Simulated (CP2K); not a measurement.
**CH7NOSSi (SMILES C[Si](N)(O)S): MNDOD**

Aim: the energy change on altering one bond length of CH7NOSSi at MNDOD, from 2 runs. 

The calculation is run with CP2K 2026.2.

1 further run of the same task is left out (set aside as unsound or not needed).

## 1. Starting point

CH7NOSSi has 12 atoms, charge 0, and is taken as a singlet. As SMILES, `C[Si](N)(O)S`. Geometry: a rough force-field guess. This is one conformer, not always the lowest.

Bond lengths: C1–Si2 1.763 Å, Si2–N3 1.682 Å, Si2–O4 1.626 Å, Si2–S5 2.117 Å, C1–H6 1.124 Å, C1–H7 1.133 Å, C1–H8 1.067 Å, N3–H9 0.988 Å, N3–H10 1.064 Å, O4–H11 1.021 Å, S5–H12 1.314 Å. Some angles: C1–Si2–N3 111.4°, C1–Si2–O4 118.4°, C1–Si2–S5 111.8°, N3–Si2–O4 102.1°, N3–Si2–S5 105.0°, O4–Si2–S5 107.1°, Si2–C1–H6 115.5°, Si2–C1–H7 112.6°, Si2–C1–H8 114.9°, Si2–N3–H9 108.0°.

## 2. Energy and forces at MNDOD

Input file calc.inp:

```
&global
 project calc
 run_type ENERGY_FORCE
 print_level MEDIUM
&end

&force_eval
 method QUICKSTEP
 &dft
  &qs
   method MNDOD
   eps_default 1.0E-10
   &se
    &coulomb
     cutoff [angstrom] 50
     rc_range [angstrom] 0
    &end
    &exchange
     cutoff [angstrom] 50
     rc_range [angstrom] 0
    &end
   &end
  &end
  &poisson
   periodic NONE
   poisson_solver ANALYTIC
  &end
  &scf
   scf_guess ATOMIC
   eps_scf 1.0E-07
   max_scf 150
   added_mos 4
   &diagonalization
    algorithm STANDARD
   &end
   &mixing
    method DIRECT_P_MIXING
    alpha 0.4
   &end
  &end
  # extra output
  &print
   &moments
    periodic F
    reference COM
    max_moment 1
   &end
   &mo ON
    energies T
    occupation_numbers T
    ndigits 6
    &each
     qs_scf 0
    &end
    add_last NUMERIC
   &end
   &hirshfeld OFF
   &end
  &end
 &end
 # structure
 &subsys
  &cell
   abc 11.9 11.6 11.3
   periodic NONE
  &end
  &coord
   UNIT bohr
   C     -2.3957948     1.3464299    -0.5797680
   Si     0.2649396    -0.1814137     0.7163952
   N      1.2375816    -2.5785313    -1.1304342
   O     -0.0277790    -1.5535438     3.4495061
   S      3.4107667     2.2761751     0.9669729
   H     -2.0904150     2.2667265    -2.4685492
   H     -3.0689152     2.9842555     0.6226648
   H     -4.0128334     0.1685636    -0.8345031
   H      1.9426385    -1.8511757    -2.6983399
   H      2.8674704    -3.3089104    -0.2063581
   H     -1.0943404    -3.1613228     3.4062313
   H      3.1123789     3.4888124    -1.1791891
  &end
  &topology
   &center_coordinates
   &end
  &end
 &end
 # extra output
 &print
  &forces ON
  &end
 &end
&end
```

On the command line:

```
$ OMP_NUM_THREADS=1 cp2k.psmp -i calc.inp -o calc.out
```

The program printed:

```text
CP2K| version string:                                       CP2K version 2026.2
[...]
 GLOBAL| Method name                                                        CP2K
[...]
 GLOBAL| Run type                                                   ENERGY_FORCE
[...]
                             - Atoms:                                         12
[...]
                             - Spherical basis functions:                     37
[...]
 Number of electrons:                                                         32
[...]
     1 P_Mix/Diag. 0.40E+00    0.0     0.77024635       -29.6121504061 -2.96E+01
[...]
    22 DIIS/Diag.  0.59E-07    0.0     0.00000009       -37.9818662911 -7.11E-15
  *** SCF run converged in    22 steps ***
  Core-core repulsion energy [eV]:                           2417.25298679986054
  Core Hamiltonian energy [eV]:                             -1689.48558547760604
  Two-electron integral energy [eV]:                        -3522.61308911563037
  Electronic energy [eV]:                                   -3450.79213003542145
  Total energy [eV]:                                        -1033.53914323556069
  Atomic reference energy [eV]:                              1030.05823604689772
  Heat of formation [kcal/mol]:                               -80.27163308246959
[...]
 SE_DIPOLE| Moment [Debye]          1.32649471       0.60536071       1.50650823
 SE_DIPOLE| Derivative [a.u.]       0.00000000       0.00000000       0.00000000
 ENERGY| Total FORCE_EVAL ( QS ) energy [hartree]            -37.981866291101561
 FORCES| Atomic forces [hartree/bohr]
 FORCES|   Atom     x               y               z               |f|
 FORCES|      1 -3.27050072E-02  6.90009987E-02 -1.84550521E-02   7.85579039E-02
 FORCES|      2  3.02966394E-02  6.49378771E-02  1.61288409E-02   7.34503489E-02
 FORCES|      3  6.17192403E-02 -6.81200495E-02 -2.42765678E-02   9.50734322E-02
 FORCES|      4 -5.31210450E-02 -7.81548628E-02  7.17161738E-02   1.18630677E-01
 FORCES|      5  2.56316768E-03  5.35452351E-03  1.91084509E-02   2.00093390E-02
 FORCES|      6  4.87287893E-03 -2.42035712E-03 -2.26466207E-03   5.89336678E-03
 FORCES|      7  1.79805593E-03 -3.79366478E-03  1.70319377E-03   4.53053712E-03
 FORCES|      8 -3.26169143E-02 -2.80639465E-02 -3.78077350E-03   4.31942408E-02
 FORCES|      9  4.86902251E-03 -8.34083480E-03 -3.90488466E-02   4.02254811E-02
 FORCES|     10 -2.25769281E-02 -9.42280053E-03 -1.98710901E-02   3.15177263E-02
 FORCES|     11  3.12326294E-02  4.45643020E-02  1.43714288E-02   5.62849191E-02
 FORCES|     12  3.66826039E-03  1.44588146E-02 -1.53310961E-02   2.13905577E-02
 FORCES| Sum    -5.55111512E-16  9.29811783E-16  1.28369537E-15
[...]
```

It took 1.3 s on 1 thread of Intel Xeon Platinum 8488C (Sapphire Rapids), shared host; peak memory 0.19 GiB.

## 3. The distorted shape

Input file gas.inp:

```
&GLOBAL
    PROJECT gas
    RUN_TYPE ENERGY_FORCE
    PRINT_LEVEL MEDIUM
&END GLOBAL

&FORCE_EVAL
    METHOD QS
    &DFT
        # Quickstep
        &QS
            METHOD MNDOD
            EPS_DEFAULT 1.0E-10
            &SE
                &COULOMB
                    CUTOFF [angstrom] 50
                    RC_RANGE [angstrom] 0
                &END COULOMB
                &EXCHANGE
                    CUTOFF [angstrom] 50
                    RC_RANGE [angstrom] 0
                &END EXCHANGE
            &END SE
        &END QS
        &POISSON
            PERIODIC NONE
            POISSON_SOLVER ANALYTIC
        &END POISSON
        &SCF
            SCF_GUESS ATOMIC
            EPS_SCF 1.0E-07
            MAX_SCF 150
            ADDED_MOS 4
            &DIAGONALIZATION
                ALGORITHM STANDARD
            &END DIAGONALIZATION
            &MIXING
                METHOD DIRECT_P_MIXING
                ALPHA 0.4
            &END MIXING
        &END SCF
        &PRINT
            &MOMENTS
                PERIODIC F
                REFERENCE COM
                MAX_MOMENT 1
            &END MOMENTS
            &MO ON
                ENERGIES T
                OCCUPATION_NUMBERS T
                NDIGITS 6
                &EACH
                    QS_SCF 0
                &END EACH
                ADD_LAST NUMERIC
            &END MO
            &HIRSHFELD OFF
            &END HIRSHFELD
        &END PRINT
    &END DFT
    &SUBSYS
        # box in angstrom
        &CELL
            ABC 11.9 11.6 11.3
            PERIODIC NONE
        &END CELL
        &COORD
            UNIT bohr
            C     -2.4631049     1.5102068    -0.4595285
            Si     0.1976294    -0.0176368     0.8366347
            N      1.1702715    -2.4147544    -1.0101947
            O     -0.0950891    -1.3897670     3.5697456
            S      3.3434565     2.4399520     1.0872124
            H     -2.1577252     2.4305034    -2.3483097
            H     -3.0689152     2.9842555     0.6226648
            H     -4.0801436     0.3323405    -0.7142636
            H      1.8753283    -1.6873988    -2.5781004
            H      2.8001603    -3.1451336    -0.0861186
            H     -1.1616506    -2.9975459     3.5264708
            H      3.0450688     3.6525893    -1.0589496
        &END COORD
        &TOPOLOGY
            &CENTER_COORDINATES
            &END CENTER_COORDINATES
        &END TOPOLOGY
    &END SUBSYS
    # extra output
    &PRINT
        &FORCES ON
        &END FORCES
    &END PRINT
&END FORCE_EVAL
```

On the command line:

```
$ OMP_NUM_THREADS=1 cp2k.psmp gas.inp > gas.out
```

The program printed:

```text
CP2K| version string:                                       CP2K version 2026.2
[...]
 GLOBAL| Method name                                                        CP2K
[...]
 GLOBAL| Run type                                                   ENERGY_FORCE
[...]
                             - Atoms:                                         12
[...]
                             - Spherical basis functions:                     37
[...]
 Number of electrons:                                                         32
[...]
     1 P_Mix/Diag. 0.40E+00    0.0     0.77024776       -29.5466285539 -2.95E+01
[...]
    23 DIIS/Diag.  0.49E-07    0.0     0.00000004       -37.9727810863  7.11E-15
  *** SCF run converged in    23 steps ***
  Core-core repulsion energy [eV]:                           2423.24638982393662
  Core Hamiltonian energy [eV]:                             -1690.61959206740312
  Two-electron integral energy [eV]:                        -3531.83743999304306
  Electronic energy [eV]:                                   -3456.53831206392442
  Total energy [eV]:                                        -1033.29192223998803
  Atomic reference energy [eV]:                              1030.05823604689772
  Heat of formation [kcal/mol]:                               -74.57058103731961
[...]
 SE_DIPOLE| Moment [Debye]          1.31653144       0.59912220       1.49131135
 SE_DIPOLE| Derivative [a.u.]       0.00000000       0.00000000       0.00000000
 ENERGY| Total FORCE_EVAL ( QS ) energy [hartree]            -37.972781086288911
 FORCES| Atomic forces [hartree/bohr]
 FORCES|   Atom     x               y               z               |f|
 FORCES|      1 -6.59361588E-03  4.66119739E-03 -6.60079485E-02   6.65000135E-02
 FORCES|      2  3.41422023E-02  6.08649350E-02  1.56848824E-02   7.15279374E-02
 FORCES|      3  6.19318100E-02 -6.82480602E-02 -2.41580517E-02   9.52730721E-02
 FORCES|      4 -5.31221058E-02 -7.80917002E-02  7.17959540E-02   1.18637813E-01
 FORCES|      5  2.63734662E-03  5.40387603E-03  1.91681239E-02   2.00891625E-02
 FORCES|      6  6.32487354E-03 -3.72387227E-03 -6.66645359E-03   9.91528383E-03
 FORCES|      7 -2.88423406E-02  7.03477064E-02  5.63236204E-02   9.46204556E-02
 FORCES|      8 -3.36710449E-02 -3.24457941E-02 -6.20070010E-03   4.71690311E-02
 FORCES|      9  4.84838708E-03 -8.32877088E-03 -3.90499190E-02   4.02215297E-02
 FORCES|     10 -2.25652224E-02 -9.43862137E-03 -1.99037404E-02   3.15346749E-02
 FORCES|     11  3.12232232E-02  4.45439015E-02  1.43547608E-02   5.62592924E-02
 FORCES|     12  3.68648686E-03  1.44552026E-02 -1.53405283E-02   2.13980110E-02
 FORCES| Sum    -1.38777878E-16  5.55111512E-17 -1.17961196E-15
[...]
```

Run time: 1.1 s. Hardware: 1 thread of Intel Xeon Platinum 8488C (Sapphire Rapids), shared host; peak memory 0.19 GiB.

## 4. Summary of results

Level: MNDOD.

| quantity | value |
| --- | --- |
| first shape: total energy | -37.98187 Eh |
| first shape: dipole moment | 2.10 D |
| first shape: HOMO energy | -9.62 eV |
| first shape: LUMO energy | 1.43 eV |
| first shape: HOMO–LUMO gap | 11.05 eV |
| first shape: heat of formation at this unrelaxed shape | -80.3 kcal/mol |
| first shape: largest force on an atom | 6.100 eV/Å |
| distorted shape: total energy | -37.97278 Eh |
| distorted shape: dipole moment | 2.08 D |
| distorted shape: HOMO energy | -9.62 eV |
| distorted shape: LUMO energy | 1.43 eV |
| distorted shape: HOMO–LUMO gap | 11.05 eV |
| distorted shape: heat of formation at this unrelaxed shape | -74.6 kcal/mol |
| distorted shape: largest force on an atom | 6.101 eV/Å |
| energy change with the C1–H7 bond shortened from 1.133 to 1.019 Å | 0.247 eV |

**Reading.** With the C1–H7 bond shortened from 1.133 to 1.019 Å the energy rises by 0.25 eV (23.9 kJ/mol). The first shape isn't relaxed at this level, so the change isn't measured from a minimum. 
